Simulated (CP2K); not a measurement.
**UPBE/DZVP-MOLOPT-SR-GTH (core potential) run of SiCl2OF (SMILES [O][Si](F)(Cl)Cl)**

What is the energy change on altering one bond length of SiCl2OF at UPBE/DZVP-MOLOPT-SR-GTH (core potential)? 

The results are computed with CP2K 2026.2.

1 further run of the same task is left out (set aside as unsound or not needed).

**1. Starting point**

SiCl2OF: 5 atoms, total charge 0, spin state doublet. SMILES: `[O][Si](F)(Cl)Cl`. Geometry: relaxed at PBE0-D4/def2-TZVP.

Bond lengths: O1–Si2 1.643 Å, Si2–F3 1.574 Å, Si2–Cl4 2.012 Å, Si2–Cl5 2.011 Å. Angles: O1–Si2–F3 113.3°, O1–Si2–Cl4 105.6°, O1–Si2–Cl5 107.2°, F3–Si2–Cl4 108.3°, F3–Si2–Cl5 107.9°, Cl4–Si2–Cl5 114.8°.

**2. The energy at UPBE/DZVP-MOLOPT-SR-GTH (core potential)**

qs.inp reads:

```
&GLOBAL
  PROJECT qs
  RUN_TYPE ENERGY
  PRINT_LEVEL MEDIUM
&END GLOBAL
&FORCE_EVAL
  METHOD Quickstep
  &DFT
    BASIS_SET_FILE_NAME BASIS_MOLOPT
    POTENTIAL_FILE_NAME GTH_POTENTIALS
    CHARGE 0
    MULTIPLICITY 2
    LSD T
    &QS
      METHOD GPW
      EPS_DEFAULT 1.0E-10
    &END QS
    &MGRID
      CUTOFF 400
      REL_CUTOFF 50
      NGRIDS 4
    &END MGRID
    &POISSON
      PERIODIC NONE
      POISSON_SOLVER MULTIPOLE
    &END POISSON
    &SCF
      SCF_GUESS ATOMIC
      EPS_SCF 1.0E-05
      MAX_SCF 40
      &OT ON
        MINIMIZER DIIS
        PRECONDITIONER FULL_ALL
      &END OT
      &OUTER_SCF
        EPS_SCF 1.0E-05
        MAX_SCF 2
      &END OUTER_SCF
    &END SCF
    &XC
      &XC_FUNCTIONAL PBE
      &END XC_FUNCTIONAL
    &END XC
    &PRINT
      &MOMENTS
        PERIODIC F
        REFERENCE COM
        MAX_MOMENT 1
      &END MOMENTS
      &MO_CUBES
        NLUMO 2
        NHOMO -1
        WRITE_CUBE F
      &END MO_CUBES
      &HIRSHFELD OFF
      &END HIRSHFELD
    &END PRINT
  &END DFT
  &SUBSYS
    &CELL
      ABC [angstrom] 9.3 9.8 9.7
      PERIODIC NONE
    &END CELL
    &COORD
      O      1.205200    -1.120900     0.351000
      Si     0.002000    -0.037300     0.071900
      F     -0.944500     0.175500     1.311100
      Cl    -1.088600    -0.815800    -1.428500
      Cl     0.875700     1.725000    -0.347000
    &END COORD
    &TOPOLOGY
      &CENTER_COORDINATES
      &END CENTER_COORDINATES
    &END TOPOLOGY
    &KIND O
      BASIS_SET DZVP-MOLOPT-SR-GTH-q6
      POTENTIAL GTH-PBE-q6
    &END KIND
    &KIND Si
      BASIS_SET DZVP-MOLOPT-SR-GTH-q4
      POTENTIAL GTH-PBE-q4
    &END KIND
    &KIND F
      BASIS_SET DZVP-MOLOPT-SR-GTH-q7
      POTENTIAL GTH-PBE-q7
    &END KIND
    &KIND Cl
      BASIS_SET DZVP-MOLOPT-SR-GTH-q7
      POTENTIAL GTH-PBE-q7
    &END KIND
  &END SUBSYS
&END FORCE_EVAL
```

Started as:

```sh
$ OMP_NUM_THREADS=1 cp2k.psmp -i qs.inp -o qs.out
```

Standard output:

```text
CP2K| version string:                                       CP2K version 2026.2
[...]
 GLOBAL| Method name                                                        CP2K
[...]
 GLOBAL| Run type                                                         ENERGY
[...]
 DFT| Spin unrestricted (spin-polarized) Kohn-Sham calculation               UKS
 DFT| Multiplicity                                                             2
[...]
 DFT| Charge                                                                   0
[...]
 FUNCTIONAL| PBE:
 QS| Method:                                                                 GPW
[...]
 QS| Density cutoff [a.u.]:                                                200.0
[...]
 QS| Relative density cutoff [a.u.]:                                        25.0
[...]
                             - Atoms:                                          5
[...]
                             - Spherical basis functions:                     65
[...]
 Number of electrons:                                                         16
[...]
     1 OT DIIS     0.15E+00    4.6     0.09330735       -72.3612205010 -7.24E+01
[...]
     1 OT DIIS     0.15E+00    7.1     0.00000710       -74.2559941400 -8.47E-08
  *** SCF run converged in     1 steps ***
[...]
  Overlap energy of the core charge distribution:               0.00000002099651
  Self energy of the core charge distribution:               -183.52416782423461
  Core Hamiltonian energy:                                     47.74108971960062
  Hartree energy:                                              76.75372042235962
  Exchange-correlation energy:                                -15.22663647868094
  Total energy:                                               -74.25599413995879
[...]
                     Mulliken Population Analysis
 #  Atom  Element  Kind  Atomic population (alpha,beta) Net charge  Spin moment
       1     O        1         3.548001     2.681506    -0.229507     0.866495
       2     Si       2         1.725522     1.771291     0.503188    -0.045769
       3     F        3         3.626542     3.625884    -0.252426     0.000657
       4     Cl       4         3.551981     3.456526    -0.008507     0.095455
       5     Cl       4         3.547955     3.464793    -0.012747     0.083162
 # Total charge and spin       16.000000    15.000000    -0.000000     1.000000
[...]
  Dipole moment [Debye]
    X= -0.5681200E+00 Y=  0.8849738E+00 Z= -0.1013228E+01  Total=      1.4603318
[...]
 WARNING : did not converge in ot_eigensolver
 number of iterations          299  exceeded maximum
 current gradient / target gradient   1.6175592231474018E-004  /    1.0000000000000001E-005
[...]
 HOMO - LUMO gap [eV] :    0.974251
 ENERGY| Total FORCE_EVAL ( QS ) energy [hartree]            -74.255994139958787
[...]
```

It took 5.1 min on 1 thread of Intel Xeon at 2.70GHz, shared host; peak memory 0.97 GiB.

**3. The distorted shape at the same level**

molecule.xyz reads:

```xyz
5

O      2.513923    -0.186698     2.151484
Si     1.310723     0.896902     1.872384
F      0.364223     1.109702     3.111584
Cl    -1.088600    -0.815800    -1.428500
Cl     2.184423     2.659202     1.453484
```

molecule.inp reads:

```
&FORCE_EVAL
    METHOD QS
    &DFT
        BASIS_SET_FILE_NAME BASIS_MOLOPT
        POTENTIAL_FILE_NAME GTH_POTENTIALS
        MULTIPLICITY 2
        LSD T
        &QS
            METHOD GPW
            EPS_DEFAULT 1.0E-10
        &END QS
        &MGRID
            CUTOFF 400
            REL_CUTOFF 50
            NGRIDS 4
        &END MGRID
        &POISSON
            PERIODIC NONE
            POISSON_SOLVER MULTIPOLE
        &END POISSON
        &SCF
            SCF_GUESS ATOMIC
            EPS_SCF 1.0E-05
            MAX_SCF 40
            &OT
                MINIMIZER DIIS
                PRECONDITIONER FULL_ALL
            &END OT
            &OUTER_SCF
                EPS_SCF 1.0E-05
                MAX_SCF 2
            &END OUTER_SCF
        &END SCF
        &XC
            &XC_FUNCTIONAL PBE
            &END XC_FUNCTIONAL
        &END XC
        &PRINT
            &MOMENTS
                PERIODIC F
                REFERENCE COM
                MAX_MOMENT 1
            &END MOMENTS
            &MO_CUBES
                NLUMO 2
                NHOMO -1
                WRITE_CUBE F
            &END MO_CUBES
            &HIRSHFELD OFF
            &END HIRSHFELD
        &END PRINT
    &END DFT
    # atoms, cell and kinds
    &SUBSYS
        &CELL
            ABC 10.6 10.5 11.5
            PERIODIC NONE
        &END CELL
        &TOPOLOGY
            COORD_FILE_NAME molecule.xyz
            COORD_FILE_FORMAT XYZ
            &CENTER_COORDINATES
            &END CENTER_COORDINATES
        &END TOPOLOGY
        &KIND O
            BASIS_SET DZVP-MOLOPT-SR-GTH-q6
            POTENTIAL GTH-PBE-q6
        &END KIND
        &KIND Si
            BASIS_SET DZVP-MOLOPT-SR-GTH-q4
            POTENTIAL GTH-PBE-q4
        &END KIND
        &KIND F
            BASIS_SET DZVP-MOLOPT-SR-GTH-q7
            POTENTIAL GTH-PBE-q7
        &END KIND
        &KIND Cl
            BASIS_SET DZVP-MOLOPT-SR-GTH-q7
            POTENTIAL GTH-PBE-q7
        &END KIND
    &END SUBSYS
&END FORCE_EVAL

&GLOBAL
    PROJECT molecule
    RUN_TYPE ENERGY
    PRINT_LEVEL MEDIUM
&END GLOBAL
```

Started as:

```sh
$ OMP_NUM_THREADS=1 cp2k.psmp -i molecule.inp > molecule.out 2>&1
```

Standard output:

```text
CP2K| version string:                                       CP2K version 2026.2
[...]
 GLOBAL| Method name                                                        CP2K
[...]
 GLOBAL| Run type                                                         ENERGY
[...]
 DFT| Spin unrestricted (spin-polarized) Kohn-Sham calculation               UKS
 DFT| Multiplicity                                                             2
[...]
 DFT| Charge                                                                   0
[...]
 FUNCTIONAL| PBE:
 QS| Method:                                                                 GPW
[...]
 QS| Density cutoff [a.u.]:                                                200.0
[...]
 QS| Relative density cutoff [a.u.]:                                        25.0
[...]
                             - Atoms:                                          5
[...]
                             - Spherical basis functions:                     65
[...]
 Number of electrons:                                                         16
[...]
     1 OT DIIS     0.15E+00    5.2     0.10677691       -72.2516124017 -7.23E+01
[...]
    21 OT DIIS     0.15E+00    5.4     0.00000876       -74.1287243768 -5.13E-07
  *** SCF run converged in    21 steps ***
[...]
  Overlap energy of the core charge distribution:               0.00000001908015
  Self energy of the core charge distribution:               -183.52416782423461
  Core Hamiltonian energy:                                     47.42250679689644
  Hartree energy:                                              77.04686926710434
  Exchange-correlation energy:                                -15.07393263561658
  Total energy:                                               -74.12872437677026
[...]
                     Mulliken Population Analysis
 #  Atom  Element  Kind  Atomic population (alpha,beta) Net charge  Spin moment
       1     O        1         3.267653     3.089036    -0.356689     0.178617
       2     Si       2         1.638938     1.702279     0.658783    -0.063341
       3     F        3         3.609994     3.611464    -0.221458    -0.001469
       4     Cl       4         3.988533     3.112460    -0.100993     0.876073
       5     Cl       4         3.494882     3.484761     0.020358     0.010121
 # Total charge and spin       16.000000    15.000000    -0.000000     1.000000
[...]
  Dipole moment [Debye]
    X= -0.1000599E+01 Y=  0.2643909E+01 Z= -0.1420184E+00  Total=      2.8304808
[...]
 HOMO - LUMO gap [eV] :    0.014926
 ENERGY| Total FORCE_EVAL ( QS ) energy [hartree]            -74.128724376770265
[...]
```

Run time: 6.1 min. Hardware: 1 thread of Intel Xeon at 2.70GHz, shared host; peak memory 1.2 GiB.

**4. Outcome**

At UPBE/DZVP-MOLOPT-SR-GTH (core potential):

```
                                                           quantity         value
                                          first shape: total energy  -74.25599 Eh
                                         first shape: dipole moment        1.46 D
                    first shape: HOMO energy (highest over α and β)      -7.99 eV
                     first shape: LUMO energy (lowest over α and β)      -7.02 eV
                                                  first shape: ⟨S²⟩         0.753
                                      distorted shape: total energy  -74.12872 Eh
                                     distorted shape: dipole moment        2.83 D
                distorted shape: HOMO energy (highest over α and β)      -7.36 eV
                 distorted shape: LUMO energy (lowest over α and β)      -7.35 eV
                                              distorted shape: ⟨S²⟩         0.761
energy change with the Si2–Cl4 bond stretched from 2.012 to 4.426 Å      3.463 eV
```

What this shows: With the Si2–Cl4 bond stretched from 2.012 to 4.426 Å the energy rises by 3.46 eV (80 kcal/mol). The first shape isn't relaxed at this level, so the change isn't measured from a minimum.
